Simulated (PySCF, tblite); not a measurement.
**B3H7N3O+, a small gas-phase stand-in for a defect centre (BN ring, B edge): NMR shifts, core binding energies, electronic excitations and spin-spin couplings**

Wanted: the NMR shifts, core binding energies, electronic excitations and spin-spin couplings for `[OH2+]B1NBNBN1`. It is drawn as: protonated.

Programs: tblite 0.8.0 and PySCF 2.14.0. All values are calculated, for the isolated system unless a continuum is named. Atoms count from 0, parts from 1.

### 1 The system as given

14 atoms, charge 1, multiplicity 1; geometry: distance geometry start.

### 2 Relaxing the cluster with GFN2-xTB

What the job is given:

```
{"job": {"kind": "relax", "xc": "GFN2-xTB", "basis": "xTB"}, "charge": 1, "multiplicity": 1}
N      0.099377    -1.335537     0.049077
B     -1.317069    -1.136125    -0.463154
N     -1.942735     0.258311    -0.626006
B     -1.031286     1.361389    -0.171474
N      0.471222     1.261853    -0.131657
B      1.012930    -0.159924    -0.134069
O      2.425329    -0.358410     0.165268
H      0.019783    -1.628933     1.047274
H     -2.042929    -2.070469    -0.437725
H     -2.833793     0.308947    -0.088851
H     -1.528702     2.339172     0.290004
H      0.932164     1.890691     0.525609
H      2.814051    -1.149253    -0.289333
H      2.927894     0.415751    -0.174314
```

Level: GFN2-xTB geometry optimisation, gas phase.

The run is started by

```console
OMP_NUM_THREADS=1 python cluster_run.py task.json out
```

This one command runs all jobs of the session in turn.

Output:

```text
step      E/eV     max force
  0    -538.27866    4.038
  1    -538.98175    2.835
  2    -539.57888    3.452
  3    -539.79364    1.203
  4    -539.94963    1.359
  5    -540.10955    1.386
  6    -540.40342    1.797
  7    -540.61804    2.017
  8    -540.78509    1.006
  9    -540.84794    0.821
 10    -540.90587    0.666
 11    -540.97059    0.614
 12    -540.99560    0.599
 13    -541.00261    0.997
 14    -541.02163    0.375
 15    -541.03392    0.305
 16    -541.04998    0.426
 17    -541.05994    0.292
 18    -541.06988    0.294
 19    -541.07878    0.285
 20    -541.08885    0.360
 21    -541.09959    0.407
 22    -541.11049    0.348
 23    -541.11946    0.331
 24    -541.12579    0.312
 25    -541.13136    0.281
 26    -541.13779    0.301
 27    -541.14361    0.186
 28    -541.14730    0.145
 29    -541.14971    0.143
 30    -541.15182    0.154
 31    -541.15368    0.149
 32    -541.15499    0.108
 33    -541.15584    0.082
 34    -541.15647    0.068
 35    -541.15696    0.055
 36    -541.15734    0.055
 37    -541.15768    0.048
 38    -541.15800    0.051
 39    -541.15826    0.046
 40    -541.15849    0.037
 41    -541.15873    0.039
 42    -541.15902    0.041
 43    -541.15935    0.041
 44    -541.15971    0.050
 45    -541.16011    0.062
 46    -541.16054    0.061
 47    -541.16090    0.044
 48    -541.16110    0.027
 49    -541.16119    0.021
 50    -541.16126    0.025
 51    -541.16132    0.023
 52    -541.16137    0.013
 53    -541.16140    0.012
 54    -541.16142    0.010
 55    -541.16144    0.012
 56    -541.16145    0.010
 57    -541.16146    0.008
 58    -541.16148    0.010
 59    -541.16149    0.011
 60    -541.16151    0.014
 61    -541.16153    0.009
 62    -541.16154    0.008
```

Hardware: 1 thread of Arm Neoverse V1, shared host.

Relaxation path:

| step | energy from step 0 (eV) | largest force (eV/Å) |
| --- | --- | --- |
| 0 | 0.0000 | 4.0384 |
| 2 | -1.3002 | 3.4524 |
| 4 | -1.6710 | 1.3588 |
| 6 | -2.1248 | 1.7971 |
| 8 | -2.5064 | 1.0056 |
| 10 | -2.6272 | 0.6658 |
| 12 | -2.7169 | 0.5990 |
| 14 | -2.7430 | 0.3752 |
| 16 | -2.7713 | 0.4259 |
| 18 | -2.7912 | 0.2936 |
| 20 | -2.8102 | 0.3603 |
| 22 | -2.8318 | 0.3482 |
| 24 | -2.8471 | 0.3124 |
| 26 | -2.8591 | 0.3012 |
| 28 | -2.8686 | 0.1450 |
| 30 | -2.8732 | 0.1536 |
| 32 | -2.8763 | 0.1082 |
| 34 | -2.8778 | 0.0687 |
| 36 | -2.8787 | 0.0543 |
| 38 | -2.8793 | 0.0506 |
| 40 | -2.8798 | 0.0366 |
| 42 | -2.8804 | 0.0407 |
| 44 | -2.8811 | 0.0497 |
| 46 | -2.8819 | 0.0605 |
| 48 | -2.8824 | 0.0268 |
| 50 | -2.8826 | 0.0245 |
| 52 | -2.8827 | 0.0132 |
| 54 | -2.8828 | 0.0100 |
| 56 | -2.8828 | 0.0095 |
| 58 | -2.8828 | 0.0106 |
| 60 | -2.8829 | 0.0137 |
| 62 | -2.8829 | 0.0080 |

Distances of close pairs at the start and the end, largest changes first:

| bond | before (Å) | after (Å) | change (Å) |
| --- | --- | --- | --- |
| N4–B5 | 1.521 | 1.387 | -0.134 |
| B1–N2 | 1.537 | 1.409 | -0.128 |
| N0–B5 | 1.500 | 1.387 | -0.113 |
| N2–B3 | 1.501 | 1.409 | -0.092 |
| N0–B1 | 1.519 | 1.445 | -0.074 |
| B3–N4 | 1.506 | 1.445 | -0.061 |
| B5–O6 | 1.457 | 1.511 | +0.053 |
| N0–H7 | 1.043 | 1.009 | -0.035 |

### 3 Geometry optimisation at PBE0-D3(BJ)/def2-SVP

What the job is given:

```
{"job": {"xc": "PBE0", "basis": "def2-SVP", "d3": "d3bj", "grid": 2, "kind": "geom", "shake": 0.01}, "charge": 1, "multiplicity": 1}
N      0.078358    -1.261682     0.029591
B     -1.379337    -1.086464    -0.102564
N     -1.873350     0.240221    -0.149454
B     -1.019582     1.401156    -0.054469
N      0.367304     1.171375     0.063194
B      0.867055    -0.110422     0.110036
O      2.368616    -0.312168     0.286290
H      0.432010    -2.172325     0.068045
H     -2.064385    -2.011111    -0.149795
H     -2.852844     0.370424    -0.222447
H     -1.488251     2.477725    -0.070326
H      0.962385     1.995343     0.164464
H      2.689159    -1.156816    -0.000925
H      2.906384     0.440135     0.042767
```

Output:

```text
step   0  E = -317.65203895  max force = 0.041719
step   1  E = -317.65954378  max force = 0.013075
step   2  E = -317.65987607  max force = 0.004127
step   3  E = -317.65997365  max force = 0.002180
step   4  E = -317.66002783  max force = 0.001286
step   5  E = -317.66004000  max force = 0.001037
step   6  E = -317.66005379  max force = 0.000728
step   7  E = -317.66006810  max force = 0.000534
step   8  E = -317.66007746  max force = 0.000984
step   9  E = -317.66008452  max force = 0.000591
step  10  E = -317.66008747  max force = 0.000165
optimisation converged
```

It took 1.8 min on 1 thread of Arm Neoverse V1, shared host; peak memory 0.75 GiB.

Step by step:

| step | energy from step 0 (eV) | largest force component (eV/Å) |
| --- | --- | --- |
| 0 | 0.0000 | 2.1453 |
| 1 | -0.2042 | 0.6723 |
| 2 | -0.2133 | 0.2122 |
| 3 | -0.2159 | 0.1121 |
| 4 | -0.2174 | 0.0661 |
| 5 | -0.2177 | 0.0533 |
| 6 | -0.2181 | 0.0374 |
| 7 | -0.2185 | 0.0275 |
| 8 | -0.2187 | 0.0506 |
| 9 | -0.2189 | 0.0304 |
| 10 | -0.2190 | 0.0085 |

Distances of close pairs at the start and the end, largest changes first:

| bond | before (Å) | after (Å) | change (Å) |
| --- | --- | --- | --- |
| B1–H8 | 1.152 | 1.200 | +0.048 |
| B3–N4 | 1.411 | 1.454 | +0.043 |
| N0–H7 | 0.978 | 1.013 | +0.035 |
| B3–H10 | 1.174 | 1.200 | +0.025 |
| N2–B3 | 1.444 | 1.419 | -0.025 |
| O6–H12 | 0.948 | 0.972 | +0.024 |
| N2–H9 | 0.991 | 1.014 | +0.024 |
| N0–B1 | 1.474 | 1.454 | -0.020 |

The end geometry stands in the next job.

| at the end point | value |
| --- | --- |
| point group (found at 0.08 Å tolerance) | Cs |
| rotational constants (GHz, main isotopes) | 5.116, 2.340, 1.606 |

### 4 Nuclear shieldings: PBE0/pcSseg-1

What the job is given:

```
{"job": {"kind": "nmr", "xc": "PBE0", "basis": "pcSseg-1"}, "charge": 1, "multiplicity": 1}
N      0.079010    -1.274124     0.056686
B     -1.366254    -1.112794     0.050851
N     -1.861858     0.217115     0.065543
B     -1.050158     1.381393     0.088542
N      0.389429     1.176925     0.093191
B      0.868903    -0.129126     0.077880
O      2.365538    -0.318794     0.094723
H      0.433030    -2.223291     0.054941
H     -2.076483    -2.079557     0.034236
H     -2.868211     0.344727     0.061395
H     -1.497356     2.494494     0.103671
H      0.969258     2.007248     0.119096
H      2.782929    -1.182931    -0.059913
H      2.985195     0.418698    -0.035481
```

With the program's defaults for keys left out, this is: GIAO PBE0/pcSseg-1 NMR shielding, non-relativistic, gas phase.

Output:

```text
coarse grid: 11872 points
cycle   1  E = -317.7267618283  dE =  1.335e+00  |g| = 5.910e-01  |ddm| = 3.205e+00
cycle   2  E = -317.7077360679  dE =  1.903e-02  |g| = 6.885e-01  |ddm| = 7.879e-01
cycle   3  E = -317.8028574818  dE = -9.512e-02  |g| = 7.152e-02  |ddm| = 4.249e-01
cycle   4  E = -317.8037420752  dE = -8.846e-04  |g| = 3.189e-02  |ddm| = 5.075e-02
cycle   5  E = -317.8039223398  dE = -1.803e-04  |g| = 7.595e-03  |ddm| = 1.848e-02
cycle   6  E = -317.8039339066  dE = -1.157e-05  |g| = 2.052e-03  |ddm| = 5.968e-03
cycle   7  E = -317.8039348456  dE = -9.390e-07  |g| = 5.324e-04  |ddm| = 1.573e-03
final grid: 115416 points
cycle   8  E = -317.8401310727  dE = -4.280e-05  |g| = 8.550e-03  |ddm| = 1.968e-02
cycle   9  E = -317.8401190987  dE =  1.197e-05  |g| = 1.164e-02  |ddm| = 1.146e-02
cycle  10  E = -317.8401464370  dE = -2.734e-05  |g| = 5.479e-04  |ddm| = 6.325e-03
cycle  11  E = -317.8401464990  dE = -6.199e-08  |g| = 2.336e-04  |ddm| = 5.356e-04
cycle  12  E = -317.8401465088  dE = -9.810e-09  |g| = 6.428e-05  |ddm| = 1.507e-04
cycle  13  E = -317.8401465096  dE = -7.681e-10  |g| = 2.028e-05  |ddm| = 4.557e-05
converged SCF energy = -317.8401465096

GIAO shielding tensors (ppm)
atom      isotropic    diamagn.    paramagn.     s11        s22        s33       span
  0 N      153.681     326.635    -172.953     61.119    168.177    231.747    170.628
  1 B       69.396     195.764    -126.368     42.128     53.545    112.515     70.387
  2 N      114.414     324.307    -209.893    -35.288    137.251    241.279    276.567
  3 B       69.395     195.801    -126.406     42.150     53.515    112.520     70.370
  4 N      153.693     326.675    -172.982     61.159    168.200    231.721    170.562
  5 B       79.457     200.398    -120.941     38.242     84.921    115.207     76.965
  6 O      270.372     387.199    -116.827    232.101    274.316    304.698     72.597
  7 H       26.109      31.445      -5.336     20.463     25.553     32.311     11.848
  8 H       26.052      27.807      -1.754     23.105     26.219     28.832      5.728
  9 H       24.474      28.098      -3.624     20.041     24.124     29.256      9.215
 10 H       26.053      27.854      -1.801     23.106     26.221     28.831      5.726
 11 H       26.111      31.524      -5.413     20.465     25.556     32.312     11.847
 12 H       25.125      26.684      -1.559     16.419     20.713     38.244     21.824
 13 H       25.128      26.718      -1.590     16.421     20.719     38.243     21.823
```

Wall time 20 s (1 thread of Arm Neoverse V1, shared host); peak memory 0.83 GiB.

Shifts follow as δ = σ(reference) − σ, with reference shieldings (ppm) from runs at the same level and on the same kind of geometry: 1H TMS 31.27, 15N NH3 265.7, 17O H2O 334.6, 11B BF3·OEt2 100.7. The references are single molecules in the gas phase, so shifts against H2O, NH3, PH3, H3PO4 or CFCl3 are not on the usual liquid scales and can be off by tens of ppm. Atoms listed in one row are averaged.

| atoms | environment | σ (ppm) | δ (ppm) |
| --- | --- | --- | --- |
| H9 | hydrogen on a nitrogen bonded to 2 B | 24.47 | 6.79 |
| H12, H13 | hydrogen on an oxygen bonded to B | 25.13 | 6.14 |
| H8, H10 | hydrogen on a boron bonded to 2 N | 26.05 | 5.21 |
| H7, H11 | hydrogen on a nitrogen bonded to 2 B | 26.11 | 5.16 |
| N2 | nitrogen bonded to 2 B, H | 114.4 | 151.3 |
| N0, N4 | nitrogen bonded to 2 B, H | 153.7 | 112.0 |
| B1, B3 | boron bonded to 2 N, H | 69.4 | 31.3 |
| B5 | boron bonded to 2 N, O | 79.5 | 21.3 |
| O6 | oxygen bonded to B, 2 H | 270.4 | 64.2 |

The run also stored atomic charges by several schemes (e):

| atoms | Mulliken | IAO | Hirshfeld | ESP fit |
| --- | --- | --- | --- | --- |
| N0, N4 | -0.55 | -0.48 | -0.22 | -0.83 |
| B1, B3 | 0.36 | 0.23 | 0.21 | 0.54 |
| N2 | -0.53 | -0.44 | -0.20 | -0.67 |
| B5 | 0.62 | 0.47 | 0.29 | 0.90 |
| O6 | -0.26 | -0.39 | -0.02 | -0.66 |

Mayer bond orders: N0–B1 1.02, B1–N2 1.19, N2–B3 1.19, B3–N4 1.02, N4–B5 1.27, B5–O6 0.63, B5–N0 1.27.

Ring of atoms N0, B1, N2, B3, N4, B5: NICS(0) -4.2, NICS(1) -3.5, NICS(1)zz -5.5 ppm (means of both faces).

### 5 Core holes by ΔSCF: SCAN, X2C

Settings changed since step 4:

```diff
@@ -1,2 +1,2 @@
-{"job": {"kind": "nmr", "xc": "PBE0", "basis": "pcSseg-1"}, "charge": 1, "multiplicity": 1}
+{"job": {"kind": "xps", "holes": 5}, "charge": 1, "multiplicity": 1}
 N      0.079010    -1.274124     0.056686
```

Level: delta-SCF UKS SCAN, pcX-2 on the ionised atom, pcseg-1 elsewhere, spin-free X2C.

Output:

```text
ground state, core basis on atom 1 (B), 164 functions
  cycle   1  E = -318.10004718  |g| = 6.92e-01
  cycle   2  E = -317.98760298  |g| = 9.69e-01
  cycle   3  E = -318.20182574  |g| = 1.08e-01
  cycle   4  E = -318.20420042  |g| = 4.82e-02
  cycle   5  E = -318.20463780  |g| = 9.83e-03
  cycle   6  E = -318.20465902  |g| = 4.36e-03
  cycle   7  E = -318.20466308  |g| = 1.60e-03
  cycle   8  E = -318.20466379  |g| = 5.99e-04
  cycle   9  E = -318.20466281  |g| = 7.61e-05
  E(ground) = -318.22451241 Eh
hole in B 1s of atom 1
  cycle   1  E = -310.43837506  |g| = 1.17e+00
  cycle   2  E = -309.07967229  |g| = 1.84e+00
  cycle   3  E = -310.66635533  |g| = 5.75e-01
  cycle   4  E = -310.81221127  |g| = 2.62e-01
  cycle   5  E = -310.83926207  |g| = 9.96e-02
  cycle   6  E = -310.84373091  |g| = 2.80e-02
  cycle   7  E = -310.84411441  |g| = 1.23e-02
  cycle   8  E = -310.84421891  |g| = 8.23e-03
  cycle   9  E = -310.84426978  |g| = 5.58e-03
  cycle  10  E = -310.84430796  |g| = 3.52e-03
  cycle  11  E = -310.84432669  |g| = 1.27e-03
  cycle  12  E = -310.84432811  |g| = 6.36e-04
  cycle  13  E = -310.84432808  |g| = 2.53e-04
  E(ion) = -310.86397660 Eh   <S^2> = 0.8061   hole on atom = 1.000   binding energy = 200.290 eV
ground state, core basis on atom 2 (N), 164 functions
  cycle   1  E = -318.22142298  |g| = 7.17e-02
  cycle   2  E = -318.22143135  |g| = 5.50e-03
  cycle   3  E = -318.22142423  |g| = 7.74e-03
  cycle   4  E = -318.22143803  |g| = 1.12e-03
  cycle   5  E = -318.22143852  |g| = 2.51e-04
  E(ground) = -318.23859117 Eh
hole in N 1s of atom 2
  cycle   1  E = -302.49699980  |g| = 1.86e+00
  cycle   2  E = -301.94722207  |g| = 2.01e+00
  cycle   3  E = -303.14361804  |g| = 3.90e-01
  cycle   4  E = -303.17224382  |g| = 2.39e-01
  cycle   5  E = -303.19939340  |g| = 4.08e-02
  cycle   6  E = -303.20008405  |g| = 1.06e-02
  cycle   7  E = -303.20011190  |g| = 6.72e-03
  cycle   8  E = -303.20012783  |g| = 9.88e-04
  cycle   9  E = -303.20012853  |g| = 3.02e-04
  E(ion) = -303.21475985 Eh   <S^2> = 0.7639   hole on atom = 1.000   binding energy = 408.819 eV
ground state, core basis on atom 4 (N), 164 functions
  cycle   1  E = -318.22188265  |g| = 7.22e-02
  cycle   2  E = -318.22186201  |g| = 1.60e-02
  cycle   3  E = -318.22179479  |g| = 2.34e-02
  cycle   4  E = -318.22191715  |g| = 1.77e-03
  cycle   5  E = -318.22191977  |g| = 3.47e-04
  E(ground) = -318.23890895 Eh
hole in N 1s of atom 4
  cycle   1  E = -302.46266950  |g| = 1.86e+00
  cycle   2  E = -301.87364609  |g| = 2.03e+00
  cycle   3  E = -303.08482904  |g| = 4.40e-01
  cycle   4  E = -303.11142941  |g| = 3.26e-01
  cycle   5  E = -303.16377003  |g| = 4.72e-02
  cycle   6  E = -303.16455166  |g| = 2.44e-02
  cycle   7  E = -303.16475699  |g| = 4.99e-03
  cycle   8  E = -303.16476695  |g| = 1.63e-03
  cycle   9  E = -303.16476858  |g| = 1.11e-03
  cycle  10  E = -303.16476817  |g| = 2.86e-04
  E(ion) = -303.17991053 Eh   <S^2> = 0.7635   hole on atom = 1.000   binding energy = 409.776 eV
ground state, core basis on atom 5 (B), 164 functions
  cycle   1  E = -318.20690683  |g| = 5.15e-02
  cycle   2  E = -318.20682941  |g| = 3.30e-02
  cycle   3  E = -318.20703554  |g| = 1.58e-02
  cycle   4  E = -318.20709272  |g| = 3.68e-03
  cycle   5  E = -318.20709455  |g| = 4.59e-04
  E(ground) = -318.22778002 Eh
hole in B 1s of atom 5
  cycle   1  E = -310.34699937  |g| = 1.18e+00
  cycle   2  E = -306.94138404  |g| = 2.61e+00
  cycle   3  E = -310.52053046  |g| = 6.61e-01
  cycle   4  E = -310.68500853  |g| = 3.86e-01
  cycle   5  E = -310.74502444  |g| = 1.05e-01
  cycle   6  E = -310.74984925  |g| = 3.93e-02
  cycle   7  E = -310.75048811  |g| = 1.65e-02
  cycle   8  E = -310.75062580  |g| = 6.81e-03
  cycle   9  E = -310.75065903  |g| = 5.83e-03
  cycle  10  E = -310.75068589  |g| = 3.01e-03
  cycle  11  E = -310.75070155  |g| = 7.97e-04
  cycle  12  E = -310.75070244  |g| = 2.40e-04
  E(ion) = -310.77099195 Eh   <S^2> = 0.8029   hole on atom = 1.000   binding energy = 202.910 eV
ground state, core basis on atom 6 (O), 164 functions
  cycle   1  E = -318.23980744  |g| = 9.85e-02
  cycle   2  E = -318.23942015  |g| = 6.36e-02
  cycle   3  E = -318.23971917  |g| = 4.65e-02
  cycle   4  E = -318.24006115  |g| = 2.97e-03
  cycle   5  E = -318.24006481  |g| = 4.27e-04
  E(ground) = -318.25677422 Eh
hole in O 1s of atom 6
  cycle   1  E = -297.29215150  |g| = 2.21e+00
  cycle   2  E = -290.82123929  |g| = 3.36e+00
  cycle   3  E = -297.08124287  |g| = 1.28e+00
  cycle   4  E = -297.93777354  |g| = 5.43e-01
  cycle   5  E = -298.03387779  |g| = 3.04e-01
  cycle   6  E = -298.07135546  |g| = 9.63e-02
  cycle   7  E = -298.07567190  |g| = 1.93e-02
  cycle   8  E = -298.07582747  |g| = 6.97e-03
  cycle   9  E = -298.07584975  |g| = 1.97e-03
  cycle  10  E = -298.07585133  |g| = 1.11e-03
  cycle  11  E = -298.07585130  |g| = 4.33e-04
  E(ion) = -298.09502671 Eh   <S^2> = 0.7608   hole on atom = 1.000   binding energy = 548.629 eV
```

Wall time 48 s (1 thread of Arm Neoverse V1, shared host); peak memory 0.72 GiB.

Binding energies by hole, beside the orbital energy of the ground state; the difference holds orbital relaxation and, for a density functional, its self-interaction error:

| hole | stands for | environment | ΔSCF (eV) | −ε (eV) | ⟨S²⟩ |
| --- | --- | --- | --- | --- | --- |
| B1s on B1 | B1, B3 | boron bonded to 2 N, H | 200.29 | 184.4 | 0.806 |
| N1s on N2 | N2 | nitrogen bonded to 2 B, H | 408.82 | 389.7 | 0.764 |
| N1s on N4 | N0, N4 | nitrogen bonded to 2 B, H | 409.78 | 390.7 | 0.764 |
| B1s on B5 | B5 | boron bonded to 2 N, O | 202.91 | 187.0 | 0.803 |
| O1s on O6 | O6 | oxygen bonded to B, 2 H | 548.63 | 526.0 | 0.761 |

Each hole run stands for the others of its class of like atoms.

### 6 TDDFT and polarisability: CAM-B3LYP/def2-SVPD

Settings changed since step 5:

```diff
@@ -1,2 +1,2 @@
-{"job": {"kind": "xps", "holes": 5}, "charge": 1, "multiplicity": 1}
+{"job": {"kind": "uv", "xc": "CAM-B3LYP", "basis": "def2-SVPD", "nstates": 6, "ntriplets": 2, "ip": true}, "charge": 1, "multiplicity": 1}
 N      0.079010    -1.274124     0.056686
```

Level: TDDFT CAM-B3LYP/def2-SVPD, vertical, gas phase, core orbitals frozen in the response.

Output:

```text
coarse grid: 11872 points
cycle   1  E = -317.7674281271  dE =  1.488e+00  |g| = 5.932e-01  |ddm| = 8.674e+00
cycle   2  E = -317.7922568290  dE = -2.483e-02  |g| = 5.526e-01  |ddm| = 1.970e+00
cycle   3  E = -317.8531992123  dE = -6.094e-02  |g| = 5.958e-02  |ddm| = 1.137e+00
cycle   4  E = -317.8539979470  dE = -7.987e-04  |g| = 2.065e-02  |ddm| = 1.988e-01
cycle   5  E = -317.8540793021  dE = -8.136e-05  |g| = 7.079e-03  |ddm| = 4.143e-02
cycle   6  E = -317.8540892236  dE = -9.921e-06  |g| = 1.660e-03  |ddm| = 1.509e-02
final grid: 115416 points
cycle   7  E = -317.9016375077  dE = -4.083e-05  |g| = 5.967e-03  |ddm| = 1.756e-01
cycle   8  E = -317.9016370143  dE =  4.934e-07  |g| = 6.434e-03  |ddm| = 2.253e-02
cycle   9  E = -317.9016449647  dE = -7.950e-06  |g| = 2.259e-04  |ddm| = 7.802e-03
cycle  10  E = -317.9016449786  dE = -1.392e-08  |g| = 1.283e-04  |ddm| = 1.606e-03
cycle  11  E = -317.9016449829  dE = -4.317e-09  |g| = 3.139e-05  |ddm| = 4.803e-04
cycle  12  E = -317.9016449831  dE = -2.121e-10  |g| = 1.259e-05  |ddm| = 5.959e-05
converged SCF energy = -317.9016449831

Static polarisability (au): isotropic 59.652, principal 40.678 68.966 69.311

Singlet excitations
state   eV       nm        f      main configurations
  1   6.7405    183.9   0.00028   H-1->L 0.96
  2   6.8114    182.0   0.00231   H->L 0.93
  3   7.2372    171.3   0.01195   H->L+2 0.66, H-1->L+3 0.32
  4   8.0495    154.0   0.00000   H-2->L 0.96
  5   8.0781    153.5   0.06152   H->L+3 0.93
  6   8.0812    153.4   0.02984   H-2->L+2 0.89

Triplet excitations (Tamm-Dancoff, eV): 6.6669 6.6897
Vertical ionisation energy (delta-SCF) = 14.7802 eV
Vertical electron affinity (delta-SCF) = 4.0815 eV
```

Wall time 3.1 min (1 thread of Arm Neoverse V1, shared host); peak memory 1 GiB.

Frontier orbitals and where they lie:

| orbital | eV | atoms |
| --- | --- | --- |
| HOMO−3 | -15.59 | B3 19 %, B1 19 %, H10 16 % |
| HOMO−2 | -14.90 | B1 21 %, B3 21 %, H8 17 % |
| HOMO−1 | -14.38 | N0 36 %, N4 36 %, B5 9 % |
| HOMO | -13.95 | N2 53 %, B1 9 %, B3 9 % |
| LUMO | -4.82 | O6 33 %, B5 20 %, H12 18 % |
| LUMO+1 | -3.14 | O6 43 %, H13 17 %, H12 17 % |
| LUMO+2 | -2.79 | B3 27 %, B1 27 %, N2 14 % |

With each of the 6 states as a Gaussian band of 0.4 eV half-width at 1/e, the curve within the window shown has maxima at 154 nm (ε 3,700) L/(mol cm). Beyond the last state computed it falls off for lack of states. The curve at chosen wavelengths:

| nm | ε (L/mol/cm) |
| --- | --- |
| 148 | 2091 |
| 150 | 2951 |
| 152 | 3551 |
| 154 | 3693 |
| 156 | 3360 |
| 159 | 2349 |
| 161 | 1661 |
| 163 | 1138 |
| 165 | 815 |
| 167 | 655 |
| 169 | 592 |
| 171 | 565 |
| 173 | 537 |
| 176 | 463 |
| 178 | 398 |
| 180 | 329 |
| 182 | 263 |
| 184 | 206 |
| 186 | 157 |
| 188 | 118 |
| 190 | 86 |
| 193 | 51 |
| 195 | 35 |
| 197 | 23 |
| 199 | 15 |
| 201 | 9 |

Further results of this job:

| property | computed |
| --- | --- |
| polarisability (Å³) | 8.84 |
| HOMO–LUMO gap (eV) | 9.12 |
| −ε(HOMO) (eV) | 13.95 |

(Part 1 of 2 ends here.)
